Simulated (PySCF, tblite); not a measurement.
# C₄H₁₀AlBF₂O: infrared bands, NMR shifts and electronic excitations in gas and solvents, part 3 of 3

tblite 0.8.0 and PySCF 2.14.0. Atoms count from 0. Earlier steps stand in the parts before.

**7. Nuclear shieldings: WP04/pcSseg-1**

What the job is given:

```
{"job": {"kind": "nmr", "xc": "WP04", "basis": "pcSseg-1", "pop": false}, "charge": 0, "multiplicity": 1}
F     -1.265714     1.774144    -1.196208
B     -0.552802     1.967252    -0.042194
F      0.925630     2.347355    -0.592161
C     -0.242007     0.566889     0.713941
C     -1.391223    -0.422819     0.770899
C     -0.711799    -1.783335     0.638202
C      0.366330    -1.512969    -0.391011
O      0.765867    -0.155469    -0.119240
Al     1.971992     0.954828    -1.065366
H      0.236350     0.686282     1.699538
H     -1.968123    -0.320349     1.700313
H     -2.073641    -0.248819    -0.075847
H     -1.392956    -2.583634     0.316183
H     -0.256619    -2.087764     1.594084
H     -0.015118    -1.562355    -1.423448
H      1.251929    -2.157548    -0.297552
H      1.860473     0.557988    -2.593762
H     -0.883087     2.913987     0.644440
H      3.330927     1.065100    -0.260862
```

With the program's defaults for keys left out, this is: GIAO WP04/pcSseg-1 NMR shielding, non-relativistic, gas phase.

What it wrote:

```text
coarse grid: 16512 points
cycle   1  E = -712.9449667322  dE =  7.811e-01  |g| = 1.282e+00  |ddm| = 3.850e+00
cycle   2  E = -712.5646602362  dE =  3.803e-01  |g| = 2.002e+00  |ddm| = 2.139e+00
cycle   3  E = -713.1930243087  dE = -6.284e-01  |g| = 1.712e-01  |ddm| = 1.490e+00
cycle   4  E = -713.1977661492  dE = -4.742e-03  |g| = 8.576e-02  |ddm| = 1.717e-01
cycle   5  E = -713.1991720538  dE = -1.406e-03  |g| = 2.009e-02  |ddm| = 6.370e-02
cycle   6  E = -713.1992285626  dE = -5.651e-05  |g| = 7.181e-03  |ddm| = 1.481e-02
cycle   7  E = -713.1992389342  dE = -1.037e-05  |g| = 1.302e-03  |ddm| = 5.972e-03
cycle   8  E = -713.1992392572  dE = -3.230e-07  |g| = 2.331e-04  |ddm| = 1.225e-03
final grid: 156072 points
cycle   9  E = -713.2992374746  dE = -1.036e-04  |g| = 1.172e-02  |ddm| = 3.631e-02
cycle  10  E = -713.2992008402  dE =  3.663e-05  |g| = 1.860e-02  |ddm| = 1.838e-02
cycle  11  E = -713.2992639760  dE = -6.314e-05  |g| = 1.679e-03  |ddm| = 1.098e-02
cycle  12  E = -713.2992645174  dE = -5.414e-07  |g| = 5.251e-04  |ddm| = 1.713e-03
cycle  13  E = -713.2992645700  dE = -5.259e-08  |g| = 1.318e-04  |ddm| = 4.376e-04
cycle  14  E = -713.2992645725  dE = -2.489e-09  |g| = 6.088e-05  |ddm| = 1.147e-04
cycle  15  E = -713.2992645730  dE = -5.446e-10  |g| = 8.379e-06  |ddm| = 3.605e-05
converged SCF energy = -713.2992645730

GIAO shielding tensors (ppm)
atom      isotropic    diamagn.    paramagn.     s11        s22        s33       span
  0 F      351.011     475.185    -124.174    255.906    325.958    471.169    215.263
  1 B       83.162     186.057    -102.895     70.876     86.168     92.442     21.566
  2 F      357.629     477.501    -119.872    322.535    361.936    388.417     65.881
  3 C       82.134     253.947    -171.814     31.891     68.916    145.594    113.703
  4 C      142.163     252.335    -110.172    122.113    150.865    153.511     31.397
  5 C      139.159     252.201    -113.042    113.198    149.864    154.415     41.217
  6 C       98.519     246.852    -148.333     56.977     87.660    150.919     93.942
  7 O      265.442     408.257    -142.815    144.234    306.225    345.868    201.635
  8 Al     452.029     795.895    -343.866    388.910    407.184    559.992    171.082
  9 H       27.751      33.321      -5.569     23.766     26.425     33.063      9.298
 10 H       29.723      29.725      -0.002     25.659     27.013     36.497     10.838
 11 H       29.394      32.303      -2.909     24.482     29.138     34.563     10.081
 12 H       29.569      28.652       0.918     25.819     26.407     36.482     10.664
 13 H       29.622      30.678      -1.056     25.488     27.216     36.163     10.675
 14 H       27.802      31.594      -3.792     23.034     26.592     33.778     10.744
 15 H       27.588      29.442      -1.853     22.997     26.484     33.284     10.287
 16 H       28.367      30.567      -2.199     25.391     26.240     33.471      8.079
 17 H       28.166      28.725      -0.559     25.591     27.092     31.815      6.224
 18 H       28.438      30.358      -1.920     25.416     25.748     34.149      8.733
```

It took 29 s on 1 thread of Arm Neoverse V2, shared host; peak memory 0.99 GiB.

This run: δ C3 90.3, C6 73.9, C5 33.3, C4 30.3, H15 3.98, H9 3.81 ppm.

**8. Shielding tensors: PBE0/pcSseg-1 in benzene**

Same as in step 7 but for these lines:

```diff
@@ -1,2 +1,2 @@
-{"job": {"kind": "nmr", "xc": "WP04", "basis": "pcSseg-1", "pop": false}, "charge": 0, "multiplicity": 1}
+{"job": {"kind": "nmr", "xc": "PBE0", "basis": "pcSseg-1", "solvent": "benzene", "pop": true}, "charge": 0, "multiplicity": 1}
 F     -1.265714     1.774144    -1.196208
```

Level: GIAO PBE0/pcSseg-1 NMR shielding, non-relativistic, IEF-PCM benzene.

What it wrote:

```text
coarse grid: 16512 points
cycle   1  E = -699.9622395737  dE =  8.961e-01  |g| = 7.112e-01  |ddm| = 3.751e+00
cycle   2  E = -699.9045468577  dE =  5.769e-02  |g| = 9.728e-01  |ddm| = 1.151e+00
cycle   3  E = -700.0461757274  dE = -1.416e-01  |g| = 7.029e-02  |ddm| = 6.748e-01
cycle   4  E = -700.0469388978  dE = -7.632e-04  |g| = 3.661e-02  |ddm| = 7.718e-02
cycle   5  E = -700.0471928568  dE = -2.540e-04  |g| = 1.023e-02  |ddm| = 2.992e-02
cycle   6  E = -700.0472087181  dE = -1.586e-05  |g| = 2.724e-03  |ddm| = 7.199e-03
cycle   7  E = -700.0472100572  dE = -1.339e-06  |g| = 5.752e-04  |ddm| = 2.165e-03
final grid: 156072 points
cycle   8  E = -700.1198153640  dE = -5.179e-05  |g| = 1.195e-02  |ddm| = 2.919e-02
cycle   9  E = -700.1197882699  dE =  2.709e-05  |g| = 1.732e-02  |ddm| = 1.779e-02
cycle  10  E = -700.1198426426  dE = -5.437e-05  |g| = 1.384e-03  |ddm| = 1.034e-02
cycle  11  E = -700.1198430393  dE = -3.967e-07  |g| = 3.182e-04  |ddm| = 1.403e-03
cycle  12  E = -700.1198430592  dE = -1.992e-08  |g| = 8.318e-05  |ddm| = 2.951e-04
cycle  13  E = -700.1198430604  dE = -1.171e-09  |g| = 3.494e-05  |ddm| = 8.513e-05
cycle  14  E = -700.1198430606  dE = -1.708e-10  |g| = 7.180e-06  |ddm| = 2.256e-05
converged SCF energy = -700.1198430606

GIAO shielding tensors (ppm)
atom      isotropic    diamagn.    paramagn.     s11        s22        s33       span
  0 F      347.327     471.484    -124.157    249.503    309.403    483.076    233.573
  1 B       88.846     185.088     -96.242     75.478     91.454     99.607     24.129
  2 F      347.636     472.752    -125.116    306.121    356.811    379.976     73.855
  3 C       98.157     252.484    -154.327     50.508     85.326    158.637    108.129
  4 C      156.886     250.489     -93.603    138.439    165.924    166.296     27.857
  5 C      153.236     250.529     -97.293    127.354    163.424    168.931     41.576
  6 C      113.035     244.653    -131.619     72.724    101.190    165.191     92.467
  7 O      280.482     403.420    -122.938    155.005    314.670    371.770    216.765
  8 Al     435.867     793.645    -357.778    368.928    395.266    543.406    174.478
  9 H       27.377      32.332      -4.954     22.993     25.884     33.254     10.261
 10 H       29.253      29.627      -0.374     24.706     26.279     36.774     12.069
 11 H       29.247      31.278      -2.031     23.850     28.772     35.119     11.268
 12 H       29.060      28.723       0.337     24.817     25.653     36.710     11.893
 13 H       29.178      30.136      -0.959     24.489     26.556     36.488     11.998
 14 H       27.426      30.290      -2.864     22.230     26.111     33.937     11.707
 15 H       27.000      28.725      -1.725     22.043     25.830     33.127     11.084
 16 H       27.244      29.336      -2.093     24.240     25.067     32.424      8.185
 17 H       27.404      28.182      -0.779     24.671     26.336     31.204      6.534
 18 H       27.347      29.325      -1.978     24.289     24.590     33.162      8.873
```

Run time: 31 s. Hardware: 1 thread of Arm Neoverse V2, shared host; peak memory 1.1 GiB.

Key values: δ C3 86.7, C6 71.8, C5 31.6, C4 28.0, H15 4.25, H16 4.01 ppm.

**9. Nuclear shieldings: PBE0/pcSseg-1 in water**

Same as in step 8 but for these lines:

```diff
@@ -1,2 +1,2 @@
-{"job": {"kind": "nmr", "xc": "PBE0", "basis": "pcSseg-1", "solvent": "benzene", "pop": true}, "charge": 0, "multiplicity": 1}
+{"job": {"kind": "nmr", "xc": "PBE0", "basis": "pcSseg-1", "solvent": "water", "pop": false}, "charge": 0, "multiplicity": 1}
 F     -1.265714     1.774144    -1.196208
```

Method: GIAO PBE0/pcSseg-1 NMR shielding, non-relativistic, IEF-PCM water.

What it wrote:

```text
coarse grid: 16512 points
cycle   1  E = -699.9711346356  dE =  8.877e-01  |g| = 7.070e-01  |ddm| = 3.751e+00
cycle   2  E = -699.9166277787  dE =  5.451e-02  |g| = 9.571e-01  |ddm| = 1.110e+00
cycle   3  E = -700.0530404566  dE = -1.364e-01  |g| = 6.849e-02  |ddm| = 6.443e-01
cycle   4  E = -700.0537551714  dE = -7.147e-04  |g| = 3.629e-02  |ddm| = 7.218e-02
cycle   5  E = -700.0540016378  dE = -2.465e-04  |g| = 9.773e-03  |ddm| = 2.855e-02
cycle   6  E = -700.0540159706  dE = -1.433e-05  |g| = 2.669e-03  |ddm| = 7.233e-03
cycle   7  E = -700.0540172933  dE = -1.323e-06  |g| = 5.223e-04  |ddm| = 2.138e-03
final grid: 156072 points
cycle   8  E = -700.1266127915  dE = -5.204e-05  |g| = 1.198e-02  |ddm| = 2.911e-02
cycle   9  E = -700.1265862700  dE =  2.652e-05  |g| = 1.727e-02  |ddm| = 1.745e-02
cycle  10  E = -700.1266400427  dE = -5.377e-05  |g| = 1.374e-03  |ddm| = 1.011e-02
cycle  11  E = -700.1266404312  dE = -3.884e-07  |g| = 3.060e-04  |ddm| = 1.326e-03
cycle  12  E = -700.1266404496  dE = -1.847e-08  |g| = 8.324e-05  |ddm| = 2.799e-04
cycle  13  E = -700.1266404508  dE = -1.146e-09  |g| = 3.459e-05  |ddm| = 8.192e-05
cycle  14  E = -700.1266404509  dE = -1.721e-10  |g| = 7.093e-06  |ddm| = 2.255e-05
converged SCF energy = -700.1266404509

GIAO shielding tensors (ppm)
atom      isotropic    diamagn.    paramagn.     s11        s22        s33       span
  0 F      350.189     471.834    -121.644    254.004    312.787    483.776    229.771
  1 B       88.504     185.572     -97.068     74.113     92.315     99.084     24.971
  2 F      347.843     473.039    -125.196    306.606    359.178    377.746     71.140
  3 C       98.629     252.416    -153.787     50.880     85.947    159.061    108.181
  4 C      157.095     250.615     -93.519    138.807    165.852    166.628     27.821
  5 C      153.267     250.437     -97.170    127.011    163.862    168.928     41.917
  6 C      112.498     244.603    -132.105     71.935    100.132    165.427     93.493
  7 O      280.753     403.262    -122.509    155.825    314.280    372.152    216.327
  8 Al     440.345     793.428    -353.083    377.847    398.650    544.537    166.690
  9 H       27.262      32.101      -4.839     22.887     25.745     33.152     10.265
 10 H       29.157      29.459      -0.302     24.598     26.150     36.724     12.126
 11 H       29.377      31.413      -2.036     23.959     28.956     35.215     11.256
 12 H       28.944      28.542       0.403     24.657     25.514     36.662     12.005
 13 H       29.054      29.965      -0.910     24.355     26.399     36.409     12.054
 14 H       27.374      30.202      -2.828     22.143     26.067     33.914     11.771
 15 H       26.802      28.429      -1.627     21.835     25.612     32.959     11.124
 16 H       27.423      29.590      -2.167     24.441     25.246     32.582      8.142
 17 H       27.492      28.435      -0.943     24.761     26.493     31.222      6.461
 18 H       27.525      29.563      -2.038     24.487     24.769     33.319      8.831
```

It took 29 s on 1 thread of Arm Neoverse V2, shared host; peak memory 1.1 GiB.

In short: δ C3 86.9, C6 73.0, C5 32.2, C4 28.4, H15 4.44, H9 3.98 ppm.

**10. Comparing the runs: NMR shifts**

Shifts (ppm) of some atoms, chosen among heavy atoms and hydrogens apart, with basis size and wall time:

```
                     run    C3   H16   H18      F0      F2    O7   Al8  functions  time
           PBE0/pcSseg-1  86.6  4.17  4.07  -167.4  -170.0  54.5  57.1        210  30 s
           WP04/pcSseg-1  90.3  3.20  3.13  -174.0  -180.7  52.1  31.5        210  29 s
PBE0/pcSseg-1 in benzene  86.7  4.01  3.91  -168.6  -168.9  58.3  47.6        210  31 s
  PBE0/pcSseg-1 in water  86.9  3.82  3.71  -169.6  -167.2  62.4  39.4        210  29 s
```

The continuum's effect on the ground state:

```
solvent      ε  polarisation energy (Eh)  μ (D)
benzene   2.27                   -0.0062   5.61
  water  78.36                   -0.0145   6.22
```

**11. Summary of results**

This closing draws on all 3 parts.

| quantity | value |
| --- | --- |
| strongest single infrared mode (GFN2-xTB) | 655 cm⁻¹, 435 km/mol |
| zero-point energy (GFN2-xTB) | 86.1 kcal/mol |
| point group | C1 |
| rotational constants (main isotopes) | 1.99, 1.29, 0.92 GHz |
| ¹³C shifts against TMS (PBE0/pcSseg-1) | 86.6, 71.0, 31.2, 27.7 ppm |
| ¹H shifts against TMS (PBE0/pcSseg-1) | 4.17, 4.12, 4.07, 3.94, 3.81, 3.77, 2.10, 2.09, 1.99, 1.93 ppm |
| ¹⁹F shifts against CFCl3 (PBE0/pcSseg-1) | -167.4, -170.0 ppm |
| ¹¹B shifts against BF3·OEt2 (PBE0/pcSseg-1) | 11.6 ppm |
| ¹⁷O shifts against H2O (PBE0/pcSseg-1) | 54.5 ppm |
| ²⁷Al shifts against AlH4- (PBE0/pcSseg-1) | 57.1 ppm |
| lowest singlet (PBE0/def2-SVPD) | 6.61 eV (188 nm), f = 0.000 |
| brightest single state of those computed | state 7, 7.97 eV, f = 0.046 |
| lowest triplet | 6.13 eV |
| vertical ionisation energy (ΔSCF) | 9.73 eV |
| range of the shift of Al8 (PBE0/pcSseg-1 runs) | 39.4 to 57.1 ppm |

What this shows: Over 246 steps the energy fell by 2.714 eV; of the close pairs, F2–Al8 changed most, 4.346 to 1.716 Å (GFN2-xTB). No mode is imaginary among the 51: a minimum at this level. The strongest single mode, at 655 cm⁻¹, is carried by H16, H18, Al8. Unscaled tight-binding wavenumbers are off by several per cent, some by more. Its intensities can rank the bands wrongly. Relaxing lowered the energy by 0.472 eV in 40 steps; the close pair that moved most is B1–F2, from 1.770 to 1.623 Å (PBE0/def2-SVP). The structure rearranged or came apart on optimisation; the results belong to the end geometry, not to the formula as drawn. Shifts at one fixed geometry are not the observed spectrum, which averages over the motion. At PBE0/pcSseg-1: The widest tensor belongs to F0: span 237 ppm, with a paramagnetic part of -127 ppm. The lowest singlet, at 6.61 eV, is HOMO→LUMO 0.73, HOMO−1→LUMO 0.20 and is dark; of the 10 states computed, the strongest absorption comes from state 7 at 7.97 eV. The lowest triplet lies 0.48 eV below the lowest singlet (triplets in Tamm-Dancoff, singlets in full TDDFT). The continuum holds electrostatics alone: no hydrogen bonds to the solvent, and the gas-phase geometry is kept.
